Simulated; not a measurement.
# Hf2MgO2: a trial structure relaxed, part 2 of 3

Where does this trial cell of Hf2MgO2 go when cell and atoms are let free?

DFT PBE, scalar-relativistic, plane waves, PAW.

## Step 3: Rough relaxation on the coarse mesh

Contents of input.yaml:

```yaml
crystal:
  lattice:
    - [3.82830109, 0.0, 0.0]
    - [-1.91415055, 3.315406, 0.0]
    - [0.0, 0.0, 7.21095039]
  atoms:
    - { symbol: Mg, position: [0.0, 0.0, 0.5] }
    - { symbol: Hf, position: [0.0, 0.0, 0.15596542] }
    - { symbol: Hf, position: [0.0, 0.0, 0.84403458] }
    - { symbol: O, position: [0.33333333, 0.66666667, 0.5] }
    - { symbol: O, position: [0.66666667, 0.33333333, 0.5] }
basis:
  ecutwfc: 420
kpoints:
  mp_grid: { grid: [6, 6, 4] }
hamiltonian:
  xc: pbe
scf:
  occupations: { method: gaussian, width: 0.1 }
  lower_state_search: "off"
output:
  forces: true
  stress: true
  eigenvalues: true
relax:
  adjacent_minimum: "off"
  f_tol: 0.04
  max_steps: 70
  cell: { stress_tol: 0.4 }
```

On the command line:

```bash
$ dft run input.yaml --threads 1 --pin off --max-ram 2560MiB --backend cpu --events-out ev --progress --plain --runs-dir out
```

Log:

```text
Warning: RAYON_NUM_THREADS=1 ignored (pool sized by the plan → 1); use --threads N
Engine: dft, x86_64-unknown-linux-gnu
Pseudopotentials: kind: paw
Pseudopotential: Mg, paw, valence charge 10, recommended cutoff 420 eV (normal), Mg.paw
Pseudopotential: Hf, paw, valence charge 26, recommended cutoff 420 eV (normal), Hf.paw
Pseudopotential: O, paw, valence charge 6, recommended cutoff 420 eV (normal), O.paw
Functional definition: PBE
  parameter kappa = 0.804
  parameter beta = 0.06672455060314922
  exchange = pbe_x(kappa = kappa, mu = beta*pi^2/3)
  correlation = pbe_c(beta = beta)
Crystal: 5 atoms, lattice volume = 91.524 Å³
Basis set: ecut = 420 eV, 1801 PW (Γ), exchange–correlation on 54×54×100 points (8 copies of the dense FFT grid, shifted against one another)
Bands: 45, of which v1, the nominal top of the filled ones, is band 37 counted from 1 (36 counted from 0)
Symmetry: 24 space group operations
Space group: P6/mmm (ITA 191), of the structure as read, at distance tolerance 4.5e-5 Å
k-points: 21 of 144
Non-local potential: Mg, projectors of the file, l = 0: 3, l = 1: 2, l = 2: 1
Non-local potential: Hf, projectors of the file, l = 0: 3, l = 1: 2, l = 2: 2, l = 3: 3
Non-local potential: O, projectors of the file, l = 0: 2, l = 1: 2, l = 2: 1
PAW form: soft (Blöchl's): semilocal exchange-correlation on the pseudo side does not see the compensation charge
PAW one-centre angular grid: Mg, 110 points (default); XC on 64 Gauss nodes
PAW one-centre angular grid: Hf, 590 points (default); XC on 64 Gauss nodes
PAW one-centre angular grid: O, 110 points (default); XC on 64 Gauss nodes
Initial density: superposition of atomic densities (neutral atoms: chi_scale 0, normalization atom), corrected by the library's trained network
Initial wavefunctions: pseudopotential atomic-orbital guess
Functional: x = pbe(κ = 0.804, μ = 0.2195149727645171), c = pbe(β = 0.06672455060314922)
SCF iter   1: F=—  HF=-34491.698744 eV  |F-HF|=—  |Δ(HF+E_count)|=         —  Δρ=4.78e-2  dr2=7.45e0  ethr=1.77e-3  ⟨swp⟩=5.5  Hψ=3732  notcnv=0
preconditioner: auto → Kerker (q_TF=auto, 2.633 Å⁻¹)  [metal: Δε(μ)=0.063 eV  Ē_g=11.163 eV  σ=0.100 eV  W_gap=0.34  n_scr=36 (ndim 8)  ℏωp=27.4 eV  f_vac=0.000  D(μ)=4.67/eV (n_scr^D=36)]
SCF iter   2: F=—  HF=-34491.460464 eV  |F-HF|=—  |Δ(HF+E_count)|=   2.38e-1  Δρ=1.89e-2  dr2=1.79e0  ethr=1.77e-3  ⟨swp⟩=2.0  Hψ=1229  notcnv=0  defer=38
SCF iter   3: F=—  HF=-34491.334242 eV  |F-HF|=—  |Δ(HF+E_count)|=   1.26e-1  Δρ=8.04e-3  dr2=3.88e-1  ethr=1.77e-3  ⟨swp⟩=2.0  Hψ=1021  notcnv=0  defer=38
SCF iter   4: F=—  HF=-34491.301650 eV  |F-HF|=—  |Δ(HF+E_count)|=   3.26e-2  Δρ=2.33e-3  dr2=4.71e-3  ethr=5.25e-4  ⟨swp⟩=2.1  Hψ=1219  notcnv=0  defer=33
SCF iter   5: F=—  HF=-34491.301866 eV  |F-HF|=—  |Δ(HF+E_count)|=   2.16e-4  Δρ=1.27e-3  dr2=1.37e-3  ethr=6.37e-6  ⟨swp⟩=2.3  Hψ=1719  notcnv=0  defer=30
SCF iter   6: F=—  HF=-34491.300211 eV  |F-HF|=—  |Δ(HF+E_count)|=   1.65e-3  Δρ=6.39e-4  dr2=4.46e-4  ethr=1.85e-6  ⟨swp⟩=2.5  Hψ=1709  notcnv=0  defer=30
SCF iter   7: F=—  HF=-34491.300194 eV  |F-HF|=—  |Δ(HF+E_count)|=   1.70e-5  Δρ=2.01e-4  dr2=6.69e-5  ethr=6.02e-7  ⟨swp⟩=2.1  Hψ=1104  notcnv=0  defer=30
SCF iter   8: F=—  HF=-34491.300231 eV  |F-HF|=—  |Δ(HF+E_count)|=   3.68e-5  Δρ=4.59e-5  dr2=3.07e-6  ethr=9.05e-8  ⟨swp⟩=2.2  Hψ=1587  notcnv=0  defer=30
SCF iter   9: F=—  HF=-34491.300231 eV  |F-HF|=—  |Δ(HF+E_count)|=   2.63e-7  Δρ=1.30e-5  dr2=3.27e-7  ethr=4.15e-9  ⟨swp⟩=2.1  Hψ=1446  notcnv=0  defer=30
SCF iter  10: F=-34491.300231 eV  HF=-34491.300231 eV  |F-HF|=6.57e-8  |Δ(HF+E_count)|=   1.85e-7  Δρ=5.95e-6  dr2=7.61e-8  ethr=1.35e-10  ⟨swp⟩=10.3  Hψ=4314  notcnv=0
SCF 1 converged in 10 iterations: F = -34491.300231 eV  dr2 = 7.61e-8
relax step   1: F+E_penalty+E_count = -34491.30023062 eV  Δ(F+E_penalty+E_count) = +0.000e0 eV  max|allowed force component| = 5.104e0 eV/Å  Δτ_max = 0.0000 Å  P = +6.383 GPa  Ω = 91.524 Å³  (10 SCF iters, dr2 threshold 1.00e-7 eV, accepted)
Crystal: 5 atoms, lattice volume = 93.160 Å³
Basis set: ecut = 420 eV, 1825 PW (Γ), exchange–correlation on 54×54×100 points (8 copies of the dense FFT grid, shifted against one another)
Initial density: handed on by an earlier stage of this run
Initial wavefunctions: those handed on with the density
SCF iter   1: F=—  HF=-34493.351961 eV  |F-HF|=—  |Δ(HF+E_count)|=         —  Δρ=5.54e-2  dr2=7.65e0  ethr=3.10e-3  ⟨swp⟩=6.3  Hψ=3799  notcnv=0
preconditioner: auto → Kerker (q_TF=auto, 2.626 Å⁻¹)  [metal: Δε(μ)=0.014 eV  Ē_g=11.049 eV  σ=0.100 eV  W_gap=0.08  n_scr=36 (ndim 8)  ℏωp=27.2 eV  f_vac=0.000  D(μ)=9.90/eV (n_scr^D=136)]
SCF iter   2: F=—  HF=-34493.021654 eV  |F-HF|=—  |Δ(HF+E_count)|=   3.30e-1  Δρ=3.11e-2  dr2=2.55e0  ethr=3.10e-3  ⟨swp⟩=2.0  Hψ=1176  notcnv=0  defer=30
SCF iter   3: F=—  HF=-34492.829511 eV  |F-HF|=—  |Δ(HF+E_count)|=   1.92e-1  Δρ=1.57e-2  dr2=6.91e-1  ethr=3.10e-3  ⟨swp⟩=2.0  Hψ=1063  notcnv=0  defer=30
SCF iter   4: F=—  HF=-34492.778299 eV  |F-HF|=—  |Δ(HF+E_count)|=   5.12e-2  Δρ=8.30e-3  dr2=1.80e-1  ethr=9.34e-4  ⟨swp⟩=2.1  Hψ=1632  notcnv=0  defer=39
SCF iter   5: F=—  HF=-34492.766050 eV  |F-HF|=—  |Δ(HF+E_count)|=   1.22e-2  Δρ=3.36e-3  dr2=2.05e-2  ethr=2.44e-4  ⟨swp⟩=1.5  Hψ=1103  notcnv=0  defer=39
SCF iter   6: F=—  HF=-34492.764679 eV  |F-HF|=—  |Δ(HF+E_count)|=   1.37e-3  Δρ=7.13e-4  dr2=8.94e-4  ethr=2.77e-5  ⟨swp⟩=1.8  Hψ=1086  notcnv=0  defer=39
SCF iter   7: F=—  HF=-34492.764598 eV  |F-HF|=—  |Δ(HF+E_count)|=   8.11e-5  Δρ=3.79e-4  dr2=2.24e-4  ethr=1.21e-6  ⟨swp⟩=2.0  Hψ=1608  notcnv=0  defer=39
SCF iter   8: F=—  HF=-34492.764636 eV  |F-HF|=—  |Δ(HF+E_count)|=   3.79e-5  Δρ=9.41e-5  dr2=3.07e-5  ethr=3.02e-7  ⟨swp⟩=2.0  Hψ=1406  notcnv=0  defer=39
SCF iter   9: F=—  HF=-34492.764633 eV  |F-HF|=—  |Δ(HF+E_count)|=   3.23e-6  Δρ=6.19e-5  dr2=8.92e-6  ethr=4.15e-8  ⟨swp⟩=2.3  Hψ=1618  notcnv=0  defer=39
SCF iter  10: F=—  HF=-34492.764632 eV  |F-HF|=—  |Δ(HF+E_count)|=   8.21e-7  Δρ=2.04e-5  dr2=1.17e-6  ethr=1.21e-8  ⟨swp⟩=2.0  Hψ=1072  notcnv=0  defer=39
SCF iter  11: F=-34492.764632 eV  HF=-34492.764632 eV  |F-HF|=7.06e-8  |Δ(HF+E_count)|=   1.11e-7  Δρ=6.25e-6  dr2=9.04e-8  ethr=6.76e-10  ⟨swp⟩=10.5  Hψ=4043  notcnv=0
SCF 2 converged in 11 iterations: F = -34492.764632 eV  dr2 = 9.04e-8
relax step   2: F+E_penalty+E_count = -34492.76463195 eV  Δ(F+E_penalty+E_count) = -1.464e0 eV  max|allowed force component| = 4.363e-1 eV/Å  Δτ_max = 0.0876 Å  P = -0.232 GPa  Ω = 93.160 Å³  energy of the carried Pulay correction = -3.080e-3 eV  (11 SCF iters, dr2 threshold 5.00e-7 eV, accepted)
Crystal: 5 atoms, lattice volume = 90.967 Å³
Basis set: ecut = 420 eV, 1743 PW (Γ), exchange–correlation on 54×54×100 points (8 copies of the dense FFT grid, shifted against one another)
SCF iter   1: F=—  HF=-34493.932862 eV  |F-HF|=—  |Δ(HF+E_count)|=         —  Δρ=3.46e-2  dr2=4.15e0  ethr=3.10e-3  ⟨swp⟩=6.3  Hψ=3299  notcnv=0
preconditioner: auto → Resta (q_TF=auto, 2.636 Å⁻¹)  ε∞=7.0  [insulator: Δε(μ)=0.119 eV  Ē_g=11.225 eV  σ=0.100 eV  W_gap=0.57  n_scr=36 (ndim 8)  ℏωp=27.5 eV  f_vac=0.000  D(μ)=2.80/eV (n_scr^D=22)  ε∞_Penn≈7.0]
SCF iter   2: F=—  HF=-34493.629541 eV  |F-HF|=—  |Δ(HF+E_count)|=   3.03e-1  Δρ=1.01e-2  dr2=4.63e-1  ethr=3.10e-3  ⟨swp⟩=2.2  Hψ=1341  notcnv=0  defer=28
preconditioner: auto → Kerker (q_TF=auto, 2.636 Å⁻¹)  [metal: Δε(μ)=0.091 eV  Ē_g=11.241 eV  σ=0.100 eV  W_gap=0.43  n_scr=36 (ndim 8)  ℏωp=27.5 eV  f_vac=0.000  D(μ)=4.70/eV (n_scr^D=36)]
SCF iter   3: F=—  HF=-34493.594543 eV  |F-HF|=—  |Δ(HF+E_count)|=   3.50e-2  Δρ=1.17e-2  dr2=2.12e-1  ethr=6.26e-4  ⟨swp⟩=2.3  Hψ=1607  notcnv=0  defer=42
SCF iter   4: F=—  HF=-34493.594410 eV  |F-HF|=—  |Δ(HF+E_count)|=   1.33e-4  Δρ=8.48e-3  dr2=2.18e-1  ethr=2.86e-4  ⟨swp⟩=1.2  Hψ=1118  notcnv=0  defer=42
SCF iter   5: F=—  HF=-34493.588955 eV  |F-HF|=—  |Δ(HF+E_count)|=   5.46e-3  Δρ=6.87e-3  dr2=1.34e-1  ethr=2.86e-4  ⟨swp⟩=1.0  Hψ=898  notcnv=0  defer=42
SCF iter   6: F=—  HF=-34493.582874 eV  |F-HF|=—  |Δ(HF+E_count)|=   6.08e-3  Δρ=1.77e-3  dr2=8.31e-3  ethr=1.82e-4  ⟨swp⟩=1.0  Hψ=898  notcnv=0  defer=42
SCF iter   7: F=—  HF=-34493.582587 eV  |F-HF|=—  |Δ(HF+E_count)|=   2.87e-4  Δρ=5.13e-4  dr2=8.35e-4  ethr=1.12e-5  ⟨swp⟩=2.0  Hψ=1021  notcnv=0  defer=42
SCF iter   8: F=—  HF=-34493.582592 eV  |F-HF|=—  |Δ(HF+E_count)|=   5.31e-6  Δρ=1.18e-4  dr2=1.20e-5  ethr=1.13e-6  ⟨swp⟩=1.7  Hψ=958  notcnv=0  defer=42
SCF iter   9: F=—  HF=-34493.582912 eV  |F-HF|=—  |Δ(HF+E_count)|=   3.20e-4  Δρ=1.37e-4  dr2=4.11e-5  ethr=1.62e-8  ⟨swp⟩=2.0  Hψ=1682  notcnv=0  defer=42
SCF iter  10: F=—  HF=-34493.582911 eV  |F-HF|=—  |Δ(HF+E_count)|=   1.46e-6  Δρ=4.46e-5  dr2=3.90e-6  ethr=1.62e-8  ⟨swp⟩=1.0  Hψ=899  notcnv=0  defer=42
SCF iter  11: F=-34493.582910 eV  HF=-34493.582910 eV  |F-HF|=4.22e-8  |Δ(HF+E_count)|=   1.60e-7  Δρ=6.07e-6  dr2=4.54e-8  ethr=6.76e-10  ⟨swp⟩=10.2  Hψ=4427  notcnv=0
the search or the solves at the SCF's close seem to have found levels that the self-consistency loop had missed (the run counts 3). By its estimate they hold under 1e-12 electrons; where the run keeps them, the occupations were computed again with them
SCF 3 converged in 11 iterations: F = -34493.582910 eV  dr2 = 4.54e-8
relax step   3: F+E_penalty+E_count = -34493.58291038 eV  Δ(F+E_penalty+E_count) = -8.183e-1 eV  max|allowed force component| = 2.258e-1 eV/Å  Δτ_max = 0.0124 Å  P = +1.007 GPa  Ω = 90.967 Å³  energy of the carried Pulay correction = +1.062e-3 eV  (11 SCF iters, dr2 threshold 5.00e-7 eV, accepted)
[... from here on, the SCF cycles and remarks between the steps are left out ...]
relax step   4: F+E_penalty+E_count = -34493.94350511 eV  Δ(F+E_penalty+E_count) = -3.606e-1 eV  max|allowed force component| = 2.127e-1 eV/Å  Δτ_max = 0.0143 Å  P = +1.770 GPa  Ω = 90.482 Å³  energy of the carried Pulay correction = +1.991e-3 eV  (11 SCF iters, dr2 threshold 5.00e-7 eV, accepted)
relax step   5: F+E_penalty+E_count = -34494.04484233 eV  Δ(F+E_penalty+E_count) = -1.013e-1 eV  max|allowed force component| = 4.194e-2 eV/Å  Δτ_max = 0.0378 Å  P = -0.591 GPa  Ω = 93.772 Å³  energy of the carried Pulay correction = -4.218e-3 eV  (8 SCF iters, dr2 threshold 5.00e-7 eV, accepted)
relax step   6: F+E_penalty+E_count = -34494.05546806 eV  Δ(F+E_penalty+E_count) = -1.063e-2 eV  max|allowed force component| = 9.816e-3 eV/Å  Δτ_max = 0.0117 Å  P = -0.124 GPa  Ω = 93.565 Å³  energy of the carried Pulay correction = -3.835e-3 eV  (11 SCF iters, dr2 threshold 5.00e-7 eV, accepted)
relax step   7: F+E_penalty+E_count = -34494.22498040 eV  Δ(F+E_penalty+E_count) = -1.695e-1 eV  max|allowed force component| = 2.633e-2 eV/Å  Δτ_max = 0.0000 Å  P = +1.678 GPa  Ω = 93.565 Å³  stress off target by 4.99e0 GPa  SCF on the basis re-selected at this cell (its energy is not comparable with the rows above)  (8 SCF iters)
relax step   8: F+E_penalty+E_count = -34494.29708534 eV  Δ(F+E_penalty+E_count) = -7.210e-2 eV  max|allowed force component| = 1.196e-1 eV/Å  Δτ_max = 0.0280 Å  P = +0.456 GPa  Ω = 96.898 Å³  energy of the carried Pulay correction = -7.107e-3 eV  (11 SCF iters, dr2 threshold 5.00e-7 eV, accepted)
relax step   9: F+E_penalty+E_count = -34494.29569525 eV  Δ(F+E_penalty+E_count) = +1.390e-3 eV  max|allowed force component| = 2.016e-1 eV/Å  Δτ_max = 0.0381 Å  P = +0.075 GPa  Ω = 99.601 Å³  energy of the carried Pulay correction = -1.412e-2 eV  (10 SCF iters, dr2 threshold 5.00e-7 eV, accepted)
relax step  10: F+E_penalty+E_count = -34494.30158478 eV  Δ(F+E_penalty+E_count) = -5.890e-3 eV  max|allowed force component| = 9.747e-3 eV/Å  Δτ_max = 0.0153 Å  P = -0.045 GPa  Ω = 98.975 Å³  energy of the carried Pulay correction = -1.236e-2 eV  (8 SCF iters, dr2 threshold 5.00e-7 eV, accepted)
Basis set: ecut = 420 eV, 1909 PW (Γ), exchange–correlation on 48×48×128 points (8 copies of the dense FFT grid, shifted against one another)
iter 1 solved again at ethr=1.17e-7 eV; its pass at ethr=3.10e-3 eV (dr2=8.64e-5 eV) is discarded
SCF iter   1: F=—  HF=-34494.320283 eV  |F-HF|=—  |Δ(HF+E_count)|=         —  Δρ=6.09e-4  dr2=6.65e-5  ethr=1.17e-7  ⟨swp⟩=3.0  Hψ=6002  notcnv=0
preconditioner: auto → Kerker (q_TF=auto, 2.599 Å⁻¹)  [metal: Δε(μ)=0.075 eV  Ē_g=11.110 eV  σ=0.100 eV  W_gap=0.39  n_scr=36 (ndim 8)  ℏωp=26.4 eV  f_vac=0.000  D(μ)=3.56/eV (n_scr^D=36)]
SCF iter   2: F=—  HF=-34494.320375 eV  |F-HF|=—  |Δ(HF+E_count)|=   9.21e-5  Δρ=3.00e-4  dr2=1.15e-5  ethr=8.99e-8  ⟨swp⟩=2.0  Hψ=1440  notcnv=0
SCF iter   3: F=—  HF=-34494.320448 eV  |F-HF|=—  |Δ(HF+E_count)|=   7.30e-5  Δρ=5.43e-5  dr2=6.69e-7  ethr=1.56e-8  ⟨swp⟩=2.0  Hψ=1489  notcnv=0
SCF iter   4: F=—  HF=-34494.320450 eV  |F-HF|=—  |Δ(HF+E_count)|=   1.40e-6  Δρ=1.68e-5  dr2=1.04e-7  ethr=9.03e-10  ⟨swp⟩=2.1  Hψ=1703  notcnv=0
SCF iter   5: F=—  HF=-34494.320450 eV  |F-HF|=—  |Δ(HF+E_count)|=   5.22e-9  Δρ=3.74e-6  dr2=1.73e-8  ethr=1.41e-10  ⟨swp⟩=2.1  Hψ=1704  notcnv=0
SCF iter   6: F=—  HF=-34494.320450 eV  |F-HF|=—  |Δ(HF+E_count)|=  1.38e-10  Δρ=1.37e-6  dr2=7.41e-9  ethr=4.32e-12  ⟨swp⟩=4.2  Hψ=3376  notcnv=0
SCF iter   7: F=-34494.320450 eV  HF=-34494.320450 eV  |F-HF|=1.27e-9  |Δ(HF+E_count)|=   1.59e-9  Δρ=4.34e-7  dr2=1.42e-9  ethr=4.32e-12  ⟨swp⟩=4.0  Hψ=3206  notcnv=0
SCF 11 converged in 7 iterations: F = -34494.320450 eV  dr2 = 1.42e-9
relax step  11: F+E_penalty+E_count = -34494.32044955 eV  Δ(F+E_penalty+E_count) = -1.886e-2 eV  max|allowed force component| = 8.569e-3 eV/Å  Δτ_max = 0.0000 Å  P = +0.074 GPa  Ω = 98.975 Å³  stress off target by 3.40e-1 GPa  SCF on the basis re-selected at this cell (its energy is not comparable with the rows above)  (7 SCF iters)
basis re-selected at this cell: Δ(F+E_penalty+E_count) = -1.886e-2 eV, ΔP = +0.119 GPa vs the last step (what re-selecting the basis moved, of the pressure what is left beyond the Pulay correction that the steps carried, after the strain that the cell walked since its last selection, with what the two solves' SCF thresholds leave and, on support functions, any second-order correction that the steps lacked; it is no measure of the basis error at this ecutwfc). The dense FFT grid was sized anew with the basis: this SCF ran on 24×24×64 points, the steps before it on 24×24×60, so part of this shift can come from that change (see relax.cell in the input reference). This SCF's stress stands 3.40e-1 GPa from its target on what of the cell is left free (relax.cell.stress_tol is 4.00e-1 GPa) and its largest allowed force component is 8.57e-3 eV/Å (relax.f_tol is 4.00e-2 eV/Å): within both
SCF converged after 7 iterations
Free energy (F): -34494.320450 eV
Harris-Foulkes:  -34494.320450 eV  (|F-HF|=1.27e-9)
Internal energy: -34494.302619 eV  (E = F + TS)
E sigma→0 (E₀):  -34494.311534 eV
Entropy (-TS):   -0.017831 eV (-3.566 meV/atom)
Fermi energy:    10.461634 eV
--- Per-component energies (eV) ---
  E_band       = -701.985323
  E_kinetic    = 1265.628508
  E_local      = -15088.585756  (includes V_loc(G=0)·N_el)
  E_nonlocal   = -2297.445746
  E_hartree    = 6708.516732
  E_xc         = -771.943069
  E_vxc        = -751.451361  (∫ρ·V_xc dr)
  E_paw        = -14459.255628  (= ΣΔE_a)
  E_vpaw       = 2752.830466  (= ΣTr[D̂ρ^β])
  E_aug_tail   = 0.004728  (compensation charges beyond the density's cutoff)
  E_ewald      = -9851.222386
  E_smearing   = -0.017831  (= −TS)
  E_closure    = -0.000000  (closes the sum)
  Σ components = -34494.320450   (vs F -34494.320450, Δ=0.00e0)
--- Forces (eV/Å), atoms counted from 1 ---
  atom   1  Mg    -0.00000000     0.00000000     0.00000000
  atom   2  Hf     0.00000000    -0.00000000     0.00856851
  atom   3  Hf    -0.00000000     0.00000000    -0.00856851
  atom   4  O      0.00000000     0.00000000     0.00000000
  atom   5  O     -0.00000000    -0.00000000    -0.00000000
  max |Σ_I F_I| component: 3.70e-17 eV/Å
--- Stress (GPa, compression-positive) ---
       -0.059025      -0.000000      -0.000000
       -0.000000      -0.059025      -0.000000
       -0.000000      -0.000000       0.339672
  P = ⅓ Tr σ = 0.0739 GPa (0.739 kbar)
--- Band table (eV; the first three rows and the last of 21) ---
  k-point 0: bands = ["-63.4252", "-52.0583", "-52.0122", "-30.3134", "-30.1212", "-30.1212", "-20.9148", "-20.5890", "-20.5890", "-20.5247", "-20.5247", "-20.3072", "-9.2509", "-4.2559", "-2.0431", "-2.0409", "-2.0405", "-2.0405", "-2.0284", "-2.0284", "-2.0173", "-2.0122", "-2.0122", "-2.0108", "-2.0099", "-1.9745", "-1.9745", "-1.9587", "5.2292", "5.3047", "5.5828", "5.5828", "7.5857", "9.7678", "9.7678", "9.8730", "10.2492", "11.0951", "11.5990", "11.5990", "12.1649", "12.1649", "12.5663", "12.6413", "12.6413"]
  k-point 1: bands = ["-63.4252", "-52.0583", "-52.0122", "-30.3134", "-30.1212", "-30.1212", "-20.9147", "-20.5890", "-20.5890", "-20.5247", "-20.5247", "-20.3073", "-9.2509", "-4.2558", "-2.0431", "-2.0409", "-2.0405", "-2.0405", "-2.0284", "-2.0284", "-2.0172", "-2.0122", "-2.0122", "-2.0108", "-2.0099", "-1.9745", "-1.9745", "-1.9587", "4.8796", "5.5826", "5.5826", "5.8437", "7.3051", "9.7690", "9.7690", "9.9859", "10.2497", "11.0951", "11.5970", "11.5970", "12.1675", "12.1675", "12.5247", "12.6307", "12.6307"]
  k-point 2: bands = ["-63.4252", "-52.0583", "-52.0122", "-30.3134", "-30.1212", "-30.1212", "-20.9146", "-20.5890", "-20.5890", "-20.5247", "-20.5247", "-20.3074", "-9.2508", "-4.2559", "-2.0431", "-2.0409", "-2.0405", "-2.0405", "-2.0284", "-2.0284", "-2.0172", "-2.0122", "-2.0122", "-2.0108", "-2.0099", "-1.9745", "-1.9745", "-1.9587", "4.7453", "5.5825", "5.5825", "6.3340", "6.8680", "9.7700", "9.7700", "10.0917", "10.2494", "11.0907", "11.5949", "11.5949", "12.1700", "12.1700", "12.4853", "12.6203", "12.6203"]
  k-point 20: bands = ["-63.4243", "-52.0479", "-52.0020", "-30.3118", "-30.1365", "-30.1365", "-20.8804", "-20.7355", "-20.7355", "-20.6636", "-20.6636", "-20.2828", "-7.0964", "-7.0964", "-2.0381", "-2.0363", "-2.0362", "-2.0362", "-2.0248", "-2.0248", "-2.0206", "-2.0206", "-2.0197", "-2.0186", "-2.0078", "-1.9829", "-1.9829", "-1.9505", "3.7408", "7.8831", "7.8831", "8.3428", "8.3428", "9.5912", "9.5912", "9.7004", "10.8407", "10.8407", "11.0019", "11.0019", "12.1271", "12.9304", "13.2468", "13.2468", "14.1853"]
--- Relaxed structure (9 steps of the walk, 9 accepted, 2 SCFs on fresh bases) ---
  F+E_penalty+E_count = -34494.32044955 eV   max|allowed force component| = 8.569e-3 eV/Å   (the final SCF, on the basis selected at the relaxed cell)
  cell:  # Å, volume = 98.9753 Å³
    - [3.510493229702956, 2.647106572012519e-9, 1.0846706179059957e-26]
    - [-1.7552466171439394, 3.040176315412487, 1.2457338370891402e-17]
    - [-1.849009485477569e-33, 2.709449432737837e-17, 9.273843216394528]
  atoms:
    - { symbol: Mg, position: [3.851859888774472e-34, -7.703719777548943e-34, 0.49999999999999994] }
    - { symbol: Hf, position: [-1.0959134871357186e-19, -2.1918269714087754e-19, 0.15051924617448578] }
    - { symbol: Hf, position: [1.0959134871357225e-19, 2.191826971408758e-19, 0.849480753825514] }
    - { symbol: O, position: [0.33333333333333326, 0.6666666666666665, 0.49999999999999994] }
    - { symbol: O, position: [0.6666666666666665, 0.3333333333333332, 0.49999999999999994] }
```

Wall time 52 s (1 thread of Intel Xeon Platinum 8375C at 2.90GHz (Ice Lake), shared host); peak memory 0.47 GiB.

Step by step:

| step | E - E(step 1) (eV/cell) | largest force component (eV/Å) | pressure (GPa) | volume (Å³) |
| --- | --- | --- | --- | --- |
| 1 | 0.0000 | 5.1038 | 6.38 | 91.52 |
| 2 | -1.4644 | 0.4363 | -0.23 | 93.16 |
| 3 | -2.2827 | 0.2258 | 1.01 | 90.97 |
| 4 | -2.6433 | 0.2127 | 1.77 | 90.48 |
| 5 | -2.7446 | 0.0419 | -0.59 | 93.77 |
| 6 | -2.7552 | 0.0098 | -0.12 | 93.57 |
| 7 | -2.9247 | 0.0263 | 1.68 | 93.57 |
| 8 | -2.9969 | 0.1196 | 0.46 | 96.90 |
| 9 | -2.9955 | 0.2016 | 0.08 | 99.60 |
| 10 | -3.0014 | 0.0097 | -0.05 | 98.98 |
| 11 | -3.0202 | 0.0086 | 0.07 | 98.98 |

Step 1 is the start. Steps 7, 11 each repeat the geometry before them on a plane-wave basis chosen anew, so the energy can jump there without any move. The walk judges its steps with a correction for the finite basis (Pulay term) that this column leaves out, so accepted steps can climb here and lower ones be refused.

|  | before | after | change |
| --- | --- | --- | --- |
| a (Å) | 3.828 | 3.510 | -8.3 % |
| b (Å) | 3.828 | 3.510 | -8.3 % |
| c (Å) | 7.211 | 9.274 | +28.6 % |
| volume (Å³/atom) | 18.30 | 19.80 | +8.1 % |
| shortest distance (Å) | 2.210 | 2.027 | -8.3 % |
| space group (0.01 Å) | P6/mmm | P6/mmm | same |

The run keeps the 24 symmetry operations of the start, so it could not have lowered the symmetry.

(Part 2 of 3 ends here.)
